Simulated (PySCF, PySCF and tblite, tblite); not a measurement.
# C6H10O2: a path driven as rotation about a bond, and NMR exchange

How fast is rotation about a bond in C6H10O2 (`CO/C=C1\CC[C@@H]1O`), and when do the exchanging lines merge?

Computed with tblite 0.8.0 (tight binding) and PySCF 2.14.0 (DFT, with response routines of our own); each step states its level. Atoms count from 0 throughout.

## 1. The molecule as given

18 atoms, charge 0, multiplicity 1; geometry from: force field or distance geometry start.

Bonds of the start (Å): C0–H10 1.09, C0–H8 1.09, C0–H9 1.09, C0–O1 1.44, C2–C3 1.35, C2–H11 1.08, C3–C4 1.51, C3–C6 1.51, C4–C5 1.55, C4–H12 1.10, C4–H13 1.10, C5–C6 1.54, C5–H14 1.10, C5–H15 1.08, C6–H16 1.09, C6–O7 1.44, O1–C2 1.36, O7–H17 0.96.

## 2. GFN2-xTB relaxation, start minimum

Job settings and geometry (Å):

```
{"job": {"xc": "GFN2-xTB", "basis": "xTB", "kind": "relax"}, "charge": 0, "multiplicity": 1}
C      3.175800     0.477500     0.362500
O      1.782400     0.829500     0.276200
C      1.026400    -0.212600    -0.163200
C     -0.302700    -0.080800    -0.325700
C     -1.261100     1.051900    -0.066500
C     -2.288400     0.191600    -0.838100
C     -1.369700    -1.046100    -0.782800
O     -1.704000    -2.054300     0.188500
H      3.720500     1.350000     0.730600
H      3.554600     0.216900    -0.621000
H      3.320300    -0.345800     1.065900
H      1.525300    -1.138200    -0.391500
H     -1.523200     1.240400     0.984000
H     -1.024300     2.007100    -0.559200
H     -3.250700     0.090800    -0.324000
H     -2.487800     0.542400    -1.844200
H     -1.211100    -1.502800    -1.758500
H     -1.691000    -1.611300     1.044100
```

Command:

```bash
$ OMP_NUM_THREADS=1 python ens_run.py task.json out
```

One launch serves the whole session.

Output:

```text
step      E/eV     max force
  0    -708.06604    1.838
  1    -708.13750    1.824
  2    -708.18192    0.524
  3    -708.20285    0.336
  4    -708.21373    0.208
  5    -708.21649    0.123
  6    -708.22014    0.178
  7    -708.22239    0.156
  8    -708.22413    0.091
  9    -708.22544    0.100
 10    -708.22693    0.135
 11    -708.22842    0.141
 12    -708.22979    0.093
 13    -708.23100    0.084
 14    -708.23229    0.108
 15    -708.23384    0.114
 16    -708.23547    0.102
 17    -708.23686    0.110
 18    -708.23791    0.083
 19    -708.23879    0.098
 20    -708.23971    0.122
 21    -708.24078    0.111
 22    -708.24201    0.108
 23    -708.24342    0.106
 24    -708.24495    0.110
 25    -708.24646    0.110
 26    -708.24783    0.084
 27    -708.24903    0.088
 28    -708.25015    0.084
 29    -708.25131    0.104
 30    -708.25239    0.085
 31    -708.25319    0.071
 32    -708.25371    0.057
 33    -708.25410    0.055
 34    -708.25447    0.054
 35    -708.25488    0.075
 36    -708.25537    0.082
 37    -708.25601    0.067
 38    -708.25693    0.071
 39    -708.25757    0.058
 40    -708.25828    0.070
 41    -708.25931    0.078
 42    -708.26088    0.085
 43    -708.26277    0.093
 44    -708.26434    0.085
 45    -708.26534    0.071
 46    -708.26601    0.056
 47    -708.26658    0.054
 48    -708.26696    0.073
 49    -708.26736    0.045
 50    -708.26763    0.036
 51    -708.26793    0.040
 52    -708.26823    0.051
 53    -708.26872    0.059
 54    -708.26913    0.040
 55    -708.26940    0.041
 56    -708.26968    0.042
 57    -708.27003    0.050
 58    -708.27044    0.053
 59    -708.27083    0.046
 60    -708.27114    0.041
 61    -708.27140    0.038
 62    -708.27170    0.041
 63    -708.27200    0.040
 64    -708.27230    0.035
 65    -708.27253    0.034
 66    -708.27269    0.036
 67    -708.27290    0.037
 68    -708.27312    0.034
 69    -708.27332    0.030
 70    -708.27350    0.035
 71    -708.27368    0.035
 72    -708.27391    0.040
 73    -708.27425    0.063
 74    -708.27472    0.068
 75    -708.27528    0.057
 76    -708.27582    0.055
 77    -708.27627    0.045
 78    -708.27662    0.050
 79    -708.27695    0.044
 80    -708.27720    0.034
 81    -708.27732    0.020
 82    -708.27739    0.021
 83    -708.27744    0.017
 84    -708.27748    0.014
 85    -708.27751    0.012
 86    -708.27754    0.013
 87    -708.27757    0.012
 88    -708.27760    0.013
 89    -708.27763    0.011
 90    -708.27764    0.006
 91    -708.27765    0.005
 92    -708.27765    0.005
 93    -708.27765    0.004
 94    -708.27766    0.005
 95    -708.27766    0.006
 96    -708.27766    0.006
 97    -708.27767    0.005
 98    -708.27767    0.006
 99    -708.27768    0.008
100    -708.27769    0.008
101    -708.27771    0.011
102    -708.27773    0.014
103    -708.27776    0.015
104    -708.27780    0.018
105    -708.27784    0.016
106    -708.27787    0.015
107    -708.27791    0.017
108    -708.27795    0.016
109    -708.27801    0.019
110    -708.27806    0.017
111    -708.27812    0.018
112    -708.27816    0.021
113    -708.27821    0.021
114    -708.27826    0.018
115    -708.27831    0.013
116    -708.27833    0.033
117    -708.27837    0.016
118    -708.27839    0.012
119    -708.27841    0.006
120    -708.27842    0.006
121    -708.27843    0.005
122    -708.27844    0.004
123    -708.27844    0.004
124    -708.27844    0.004
125    -708.27844    0.004
126    -708.27845    0.003
127    -708.27845    0.002
```

Gain 0.212 eV; displacement 0.36 Å root mean square.

## 3. Relaxed scan, rotation

Job settings and geometry (Å):

```
{"job": {"xc": "GFN2-xTB", "basis": "xTB", "coordinate": [["t", [3, 2, 1, 0], 0.5], ["t", [11, 2, 1, 0], 0.5]], "kind": "drive"}, "charge": 0, "multiplicity": 1}
C      3.162506     0.437025     0.497305
O      1.818232     0.803041     0.306785
C      1.000857    -0.192762    -0.145467
C     -0.276571     0.001682    -0.428652
C     -1.230969     1.161596    -0.335158
C     -2.392051     0.184343    -0.600204
C     -1.370154    -0.953362    -0.850600
O     -1.516929    -2.142435    -0.124673
H      3.671031     1.321941     0.876096
H      3.629588     0.126519    -0.443850
H      3.256986    -0.375195     1.226739
H      1.447837    -1.175182    -0.260447
H     -1.245744     1.671424     0.627244
H     -1.087891     1.905745    -1.117440
H     -3.011938    -0.003179     0.274778
H     -3.033372     0.426672    -1.443462
H     -1.308850    -1.265074    -1.896908
H     -1.521326    -1.926481     0.815185
```

Output:

```text
point  coordinate     E/eV
  0    -72.100     -708.26851
  1    -57.200     -708.25099
  2    -42.300     -708.21377
  3    -27.300     -708.16662
  4    -12.200     -708.12437
  5      3.100     -708.10399
  6     18.300     -708.11470
  7     33.500     -708.15108
  8     48.600     -708.21600
  9     63.400     -708.26710
 10     78.300     -708.29993
 11     93.100     -708.30766
```

The highest point is number 5, 3.8 kcal/mol above the first.

## 4. Nudged elastic band, leg 1

Changed since step 3:

```diff
@@ -1,2 +1,2 @@
-{"job": {"xc": "GFN2-xTB", "basis": "xTB", "coordinate": [["t", [3, 2, 1, 0], 0.5], ["t", [11, 2, 1, 0], 0.5]], "kind": "drive"}, "charge": 0, "multiplicity": 1}
+{"job": {"xc": "GFN2-xTB", "basis": "xTB", "kind": "neb"}, "charge": 0, "multiplicity": 1}
 C      3.162506     0.437025     0.497305
```

Output:

```text
image   E - E0 / eV
  0       0.0000
  1       0.0316
  2       0.1300
  3       0.1776
  4       0.0860
  5       0.0044
  6      -0.0309
```

The highest point is number 3, 4.1 kcal/mol above the first.

## 5. Saddle search, leg 1

Job settings and geometry (Å):

```
{"job": {"xc": "GFN2-xTB", "basis": "xTB", "kind": "saddle"}, "charge": 0, "multiplicity": 1}
C      2.788088     0.714059     0.442975
O      1.836503     0.090217     1.277842
C      0.917786    -0.700821     0.620151
C     -0.131182    -0.253258    -0.046974
C     -0.807140     1.078668    -0.246901
C     -2.117135     0.318291    -0.527346
C     -1.303654    -0.996520    -0.643904
O     -1.762042    -2.146964    -0.001574
H      3.345515     1.400876     1.077716
H      2.311357     1.271207    -0.369199
H      3.475917    -0.023773     0.012026
H      1.088374    -1.770955     0.712370
H     -0.800747     1.737051     0.620102
H     -0.443537     1.630000    -1.113882
H     -2.782572     0.301379     0.333771
H     -2.678712     0.613835    -1.409578
H     -1.134238    -1.287946    -1.684009
H     -1.802580    -1.975348     0.946416
```

Output:

```text
step      E/eV     max force
  0    -708.10087   0.0376
  1    -708.10615   0.0945
  2    -708.10385   0.0225
  3    -708.10614   0.0659
  4    -708.10497   0.0158
  5    -708.10608   0.0150
  6    -708.10703   0.0126
  7    -708.10745   0.0319
  8    -708.10734   0.0042
  9    -708.10751   0.0120
 10    -708.10752   0.0010
lowest wavenumbers (cm-1): -106.0 83.2 117.9 132.7 179.0 218.3
```

Point group C1; 1 imaginary mode, 106i cm⁻¹, carried by C0, O1, H9, H10. Steps downhill from it reached both ends.

## 6. Shieldings, start: B3LYP/pcSseg-1

Job settings and geometry (Å):

```
{"job": {"kind": "nmr", "xc": "B3LYP", "basis": "pcSseg-1", "pop": false}, "charge": 0, "multiplicity": 1}
C      3.162506     0.437025     0.497305
O      1.818232     0.803041     0.306785
C      1.000857    -0.192762    -0.145467
C     -0.276571     0.001682    -0.428652
C     -1.230969     1.161596    -0.335158
C     -2.392051     0.184343    -0.600204
C     -1.370154    -0.953362    -0.850600
O     -1.516929    -2.142435    -0.124673
H      3.671031     1.321941     0.876096
H      3.629588     0.126519    -0.443850
H      3.256986    -0.375195     1.226739
H      1.447837    -1.175182    -0.260447
H     -1.245744     1.671424     0.627244
H     -1.087891     1.905745    -1.117440
H     -3.011938    -0.003179     0.274778
H     -3.033372     0.426672    -1.443462
H     -1.308850    -1.265074    -1.896908
H     -1.521326    -1.926481     0.815185
```

Output:

```text
coarse grid: 14888 points
cycle   1  E = -384.7793578365  dE =  1.178e+00  |g| = 8.439e-01  |ddm| = 3.896e+00
cycle   2  E = -384.6365192548  dE =  1.428e-01  |g| = 1.237e+00  |ddm| = 1.993e+00
cycle   3  E = -384.9094904519  dE = -2.730e-01  |g| = 1.298e-01  |ddm| = 1.331e+00
cycle   4  E = -384.9121514612  dE = -2.661e-03  |g| = 6.166e-02  |ddm| = 1.499e-01
cycle   5  E = -384.9129229298  dE = -7.715e-04  |g| = 2.232e-02  |ddm| = 7.032e-02
cycle   6  E = -384.9130344247  dE = -1.115e-04  |g| = 6.115e-03  |ddm| = 2.372e-02
cycle   7  E = -384.9130434297  dE = -9.005e-06  |g| = 8.481e-04  |ddm| = 5.961e-03
final grid: 143384 points
cycle   8  E = -384.9990800613  dE = -4.682e-05  |g| = 7.185e-03  |ddm| = 3.062e-02
cycle   9  E = -384.9990686697  dE =  1.139e-05  |g| = 1.042e-02  |ddm| = 1.370e-02
cycle  10  E = -384.9990910018  dE = -2.233e-05  |g| = 1.852e-03  |ddm| = 9.079e-03
cycle  11  E = -384.9990917508  dE = -7.490e-07  |g| = 2.423e-04  |ddm| = 1.741e-03
cycle  12  E = -384.9990917587  dE = -7.924e-09  |g| = 1.679e-04  |ddm| = 3.541e-04
cycle  13  E = -384.9990917648  dE = -6.057e-09  |g| = 2.046e-05  |ddm| = 1.551e-04
cycle  14  E = -384.9990917648  dE = -7.583e-11  |g| = 6.826e-06  |ddm| = 2.569e-05
converged SCF energy = -384.9990917648

GIAO shielding tensors (ppm)
atom      isotropic    diamagn.    paramagn.     s11        s22        s33       span
  0 C      120.659     241.118    -120.459     88.065     94.777    179.135     91.070
  1 O      240.603     399.091    -158.488    136.062    281.621    304.124    168.062
  2 C       29.919     256.008    -226.089    -62.369     66.405     85.721    148.090
  3 C       51.848     259.474    -207.627    -27.145     55.454    127.234    154.380
  4 C      160.196     247.129     -86.933    149.902    158.993    171.694     21.793
  5 C      146.985     256.287    -109.302    124.688    144.274    171.995     47.307
  6 C      106.043     243.691    -137.648     78.694    103.520    135.915     57.221
  7 O      238.628     391.227    -152.600    213.392    240.452    262.039     48.648
  8 H       27.890      27.502       0.388     24.224     25.914     33.533      9.309
  9 H       28.111      27.861       0.250     24.652     25.907     33.772      9.120
 10 H       28.155      28.616      -0.461     24.748     26.091     33.625      8.878
 11 H       25.447      34.375      -8.928     22.865     23.779     29.698      6.833
 12 H       29.167      31.310      -2.143     25.737     27.488     34.275      8.538
 13 H       29.463      30.318      -0.855     26.014     27.698     34.675      8.661
 14 H       30.218      31.392      -1.174     27.984     28.452     34.218      6.234
 15 H       29.339      29.601      -0.262     26.446     27.161     34.411      7.965
 16 H       27.074      30.086      -3.011     24.110     27.058     30.054      5.943
 17 H       31.415      34.584      -3.169     24.947     30.104     39.194     14.247
```

Wall time 22 s (1 thread of Arm Neoverse V2, shared host); peak memory 0.84 GiB.

This run: HOMO -6.02 eV, LUMO 0.14 eV; dipole 1.78 D.

## 7. Shieldings, saddle of leg 1: B3LYP/pcSseg-1

Job settings and geometry (Å):

```
{"job": {"kind": "nmr", "xc": "B3LYP", "basis": "pcSseg-1", "pop": false}, "charge": 0, "multiplicity": 1}
C      2.802911     0.725208     0.416611
O      1.826610     0.154806     1.260168
C      0.943804    -0.686235     0.611976
C     -0.145158    -0.271092    -0.008902
C     -0.828126     1.059485    -0.183330
C     -2.114677     0.307052    -0.570516
C     -1.307928    -1.015958    -0.627096
O     -1.806155    -2.137357     0.039003
H      3.427282     1.350052     1.052599
H      2.345746     1.340154    -0.366002
H      3.420737    -0.047880    -0.055093
H      1.190085    -1.744029     0.664095
H     -0.875706     1.675802     0.712941
H     -0.412714     1.655122    -0.995770
H     -2.857635     0.295672     0.224642
H     -2.590384     0.610656    -1.499293
H     -1.110553    -1.349575    -1.649505
H     -1.908138    -1.921884     0.973471
```

Output:

```text
coarse grid: 14888 points
cycle   1  E = -384.7733598371  dE =  1.164e+00  |g| = 8.494e-01  |ddm| = 3.862e+00
cycle   2  E = -384.6265673121  dE =  1.468e-01  |g| = 1.252e+00  |ddm| = 2.137e+00
cycle   3  E = -384.9038631275  dE = -2.773e-01  |g| = 1.270e-01  |ddm| = 1.466e+00
cycle   4  E = -384.9065107945  dE = -2.648e-03  |g| = 5.830e-02  |ddm| = 1.506e-01
cycle   5  E = -384.9072258982  dE = -7.151e-04  |g| = 2.069e-02  |ddm| = 6.588e-02
cycle   6  E = -384.9073208797  dE = -9.498e-05  |g| = 6.450e-03  |ddm| = 2.181e-02
cycle   7  E = -384.9073309130  dE = -1.003e-05  |g| = 7.453e-04  |ddm| = 5.851e-03
cycle   8  E = -384.9073310220  dE = -1.090e-07  |g| = 2.750e-04  |ddm| = 9.265e-04
final grid: 143384 points
cycle   9  E = -384.9935222245  dE = -5.111e-05  |g| = 7.298e-03  |ddm| = 3.521e-02
cycle  10  E = -384.9935133595  dE =  8.865e-06  |g| = 9.869e-03  |ddm| = 1.347e-02
cycle  11  E = -384.9935340037  dE = -2.064e-05  |g| = 1.609e-03  |ddm| = 8.373e-03
cycle  12  E = -384.9935345510  dE = -5.473e-07  |g| = 2.235e-04  |ddm| = 1.678e-03
cycle  13  E = -384.9935345575  dE = -6.514e-09  |g| = 1.600e-04  |ddm| = 3.016e-04
cycle  14  E = -384.9935345632  dE = -5.671e-09  |g| = 2.147e-05  |ddm| = 1.428e-04
cycle  15  E = -384.9935345633  dE = -8.799e-11  |g| = 7.166e-06  |ddm| = 2.573e-05
converged SCF energy = -384.9935345633

GIAO shielding tensors (ppm)
atom      isotropic    diamagn.    paramagn.     s11        s22        s33       span
  0 C      119.296     243.334    -124.038     85.599     96.320    175.970     90.371
  1 O      270.730     398.727    -127.996    208.779    244.699    358.714    149.935
  2 C       27.862     251.417    -223.555    -73.352     60.505     96.432    169.785
  3 C       33.366     262.275    -228.909    -63.763     40.105    123.756    187.519
  4 C      160.697     247.671     -86.974    150.628    158.184    173.280     22.651
  5 C      146.924     254.821    -107.897    126.570    142.370    171.832     45.262
  6 C      106.098     244.815    -138.717     77.232    103.555    137.508     60.277
  7 O      243.290     388.284    -144.995    220.085    244.929    264.854     44.769
  8 H       27.901      28.091      -0.189     24.555     25.481     33.667      9.112
  9 H       28.340      31.169      -2.829     24.006     27.907     33.107      9.101
 10 H       28.296      28.667      -0.372     24.824     26.136     33.927      9.104
 11 H       24.912      32.581      -7.669     22.230     23.959     28.548      6.318
 12 H       29.091      31.244      -2.154     25.479     27.735     34.057      8.578
 13 H       29.548      31.044      -1.496     25.908     28.300     34.435      8.527
 14 H       30.191      31.281      -1.090     27.895     28.526     34.152      6.257
 15 H       29.355      29.809      -0.454     26.346     27.162     34.558      8.211
 16 H       27.046      30.244      -3.197     24.131     27.270     29.739      5.608
 17 H       31.173      33.595      -2.422     24.438     29.880     39.200     14.762
```

It took 23 s on 1 thread of Arm Neoverse V2, shared host; peak memory 0.83 GiB.

In short: HOMO -6.75 eV, LUMO -0.14 eV; dipole 1.71 D.

## 8. Shieldings, end: B3LYP/pcSseg-1

Job settings and geometry (Å):

```
{"job": {"kind": "nmr", "xc": "B3LYP", "basis": "pcSseg-1", "pop": false}, "charge": 0, "multiplicity": 1}
C      2.450622     0.903667     0.474689
O      2.250870    -0.482257     0.628928
C      1.060156    -0.998823     0.231737
C     -0.008489    -0.426017    -0.300202
C     -0.519436     0.948261    -0.672330
C     -1.921787     0.341742    -0.860436
C     -1.327932    -1.075063    -0.669305
O     -1.929969    -1.923306     0.266806
H      3.489228     1.089018     0.744620
H      1.797894     1.474170     1.140983
H      2.279753     1.218181    -0.557445
H      1.052277    -2.067988     0.406725
H     -0.444562     1.716150     0.096637
H     -0.093414     1.337320    -1.597356
H     -2.615845     0.605663    -0.064366
H     -2.396471     0.525730    -1.820562
H     -1.287997    -1.656361    -1.594572
H     -1.922226    -1.487274     1.126853
```

Output:

```text
coarse grid: 14888 points
cycle   1  E = -384.7820894042  dE =  1.181e+00  |g| = 8.315e-01  |ddm| = 3.871e+00
cycle   2  E = -384.6453376554  dE =  1.368e-01  |g| = 1.219e+00  |ddm| = 1.998e+00
cycle   3  E = -384.9062882040  dE = -2.610e-01  |g| = 1.497e-01  |ddm| = 1.347e+00
cycle   4  E = -384.9099347887  dE = -3.647e-03  |g| = 7.228e-02  |ddm| = 1.783e-01
cycle   5  E = -384.9110489267  dE = -1.114e-03  |g| = 2.211e-02  |ddm| = 7.813e-02
cycle   6  E = -384.9111585523  dE = -1.096e-04  |g| = 6.086e-03  |ddm| = 2.478e-02
cycle   7  E = -384.9111672737  dE = -8.721e-06  |g| = 8.154e-04  |ddm| = 6.185e-03
final grid: 143384 points
cycle   8  E = -384.9981790781  dE = -5.073e-05  |g| = 7.989e-03  |ddm| = 3.476e-02
cycle   9  E = -384.9981612647  dE =  1.781e-05  |g| = 1.222e-02  |ddm| = 1.611e-02
cycle  10  E = -384.9981926641  dE = -3.140e-05  |g| = 2.249e-03  |ddm| = 1.105e-02
cycle  11  E = -384.9981938010  dE = -1.137e-06  |g| = 2.679e-04  |ddm| = 2.162e-03
cycle  12  E = -384.9981938111  dE = -1.007e-08  |g| = 1.757e-04  |ddm| = 3.890e-04
cycle  13  E = -384.9981938169  dE = -5.852e-09  |g| = 2.471e-05  |ddm| = 1.651e-04
cycle  14  E = -384.9981938170  dE = -9.925e-11  |g| = 7.956e-06  |ddm| = 2.763e-05
converged SCF energy = -384.9981938170

GIAO shielding tensors (ppm)
atom      isotropic    diamagn.    paramagn.     s11        s22        s33       span
  0 C      123.452     246.124    -122.671     97.557     99.736    173.063     75.506
  1 O      224.171     394.657    -170.486    118.302    253.650    300.560    182.258
  2 C       30.003     250.442    -220.439    -68.619     60.961     97.667    166.286
  3 C       60.014     264.416    -204.402     -9.808     60.981    128.869    138.677
  4 C      157.677     247.725     -90.048    147.867    153.019    172.145     24.278
  5 C      145.782     254.201    -108.420    124.633    141.296    171.417     46.784
  6 C      105.633     245.525    -139.892     78.842    103.083    134.973     56.131
  7 O      237.515     390.387    -152.872    209.701    240.617    262.227     52.526
  8 H       27.972      28.005      -0.033     24.170     26.422     33.325      9.156
  9 H       27.886      31.674      -3.788     24.452     26.965     32.241      7.790
 10 H       27.846      31.192      -3.346     24.230     27.637     31.672      7.441
 11 H       25.265      31.278      -6.013     22.136     24.489     29.169      7.033
 12 H       28.790      32.173      -3.383     24.656     28.163     33.553      8.896
 13 H       29.040      30.963      -1.924     25.215     28.300     33.605      8.390
 14 H       30.170      31.528      -1.358     28.001     28.526     33.982      5.981
 15 H       29.367      29.832      -0.466     26.438     27.210     34.452      8.014
 16 H       27.128      30.275      -3.147     23.941     27.252     30.192      6.250
 17 H       31.368      34.303      -2.935     24.754     29.996     39.354     14.599
```

Wall time 23 s (1 thread of Arm Neoverse V2, shared host); peak memory 0.83 GiB.

This run: HOMO -6.14 eV, LUMO 0.17 eV; dipole 2.65 D.

[end of part 1 of 2]
